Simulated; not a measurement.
Debugging a ladder of methods at one geometry of GeH5Sb, SMILES [GeH3][SbH2] (the Python package of the program (0.2.0)).

Script `run_methods.py`:
```python
'''One geometry of GeH5Sb, method by method.'''

import warnings

import dft as az

warnings.simplefilter('ignore', az.DeckWarning)

system = (
    az.Crystal.molecule()
    .atom('Ge', (-0.4921, -0.64, -0.5493))
    .atom('Sb', (0.6867, 1.5581, 0.203))
    .atom('H', (-0.3816, -1.7008, 0.4927))
    .atom('H', (-1.9778, -0.284, -0.7332))
    .atom('H', (0.0491, -1.0801, -1.9312))
    .atom('H', (0.0242, 1.4358, 1.8261))
    .atom('H', (2.1527, 0.643, 0.646))
)

model = system.calculation().basis(gaussian='def2-SVP').charge(0.5)

methods = ['mp2', 'ccsd', 'ccsd_t']
batch = az.Session.batch([model.correlation(m).input() for m in methods])
reports = sorted(batch.plan().execute().molecular_reports, key=lambda each: each['member'])
print(f'Hartree-Fock reference {reports[0]["reference_energy_ev"] / 27.211386246:.6f} Ha')
best = reports[-1]['free_energy_ev'] - reports[-1]['reference_energy_ev']
for method, each in zip(methods, reports):
    gained = each['free_energy_ev'] - each['reference_energy_ev']
    print(f'{method:8s} total {each["free_energy_ev"] / 27.211386246:.6f} Ha  correlation {gained:9.4f} eV  ({100 * gained / best:.1f} % of the last)')
```

Output of `python run_methods.py`:
```text
Traceback (most recent call last):
  File "run_methods.py", line 23, in <module>
    batch = az.Session.batch([model.correlation(m).input() for m in methods])
dft.GaussianBasisError: member 0 of the batch: invalid value for `total_charge`: a molecule in open space takes a whole number
```

What is wrong, and how is it mended?

The fault: a molecule's charge must be whole. The correction:

```diff
--- before
+++ after
@@ -19,3 +19,3 @@
 
-model = system.calculation().basis(gaussian='def2-SVP').charge(0.5)
+model = system.calculation().basis(gaussian='def2-SVP')
```

The mended script runs so:

```console
$ python run_methods.py
Hartree-Fock reference -2317.249839 Ha
mp2      total -2317.614302 Ha  correlation   -9.9175 eV  (89.3 % of the last)
ccsd     total -2317.646825 Ha  correlation  -10.8025 eV  (97.2 % of the last)
ccsd_t   total -2317.658147 Ha  correlation  -11.1106 eV  (100.0 % of the last)
```

Total energies depend on the basis set; only differences at equal settings carry meaning. The geometry is a force-field or estimated start, not a minimum of this method, and the basis set is short of its limit. A lower total doesn't mark the better method: functionals have no common bound, and MP2 and coupled cluster aren't variational. def2 sets replace the cores of elements past krypton by effective core potentials. Inner cores stay frozen; a filled d shell under the valence of the heavier atoms is correlated with it.
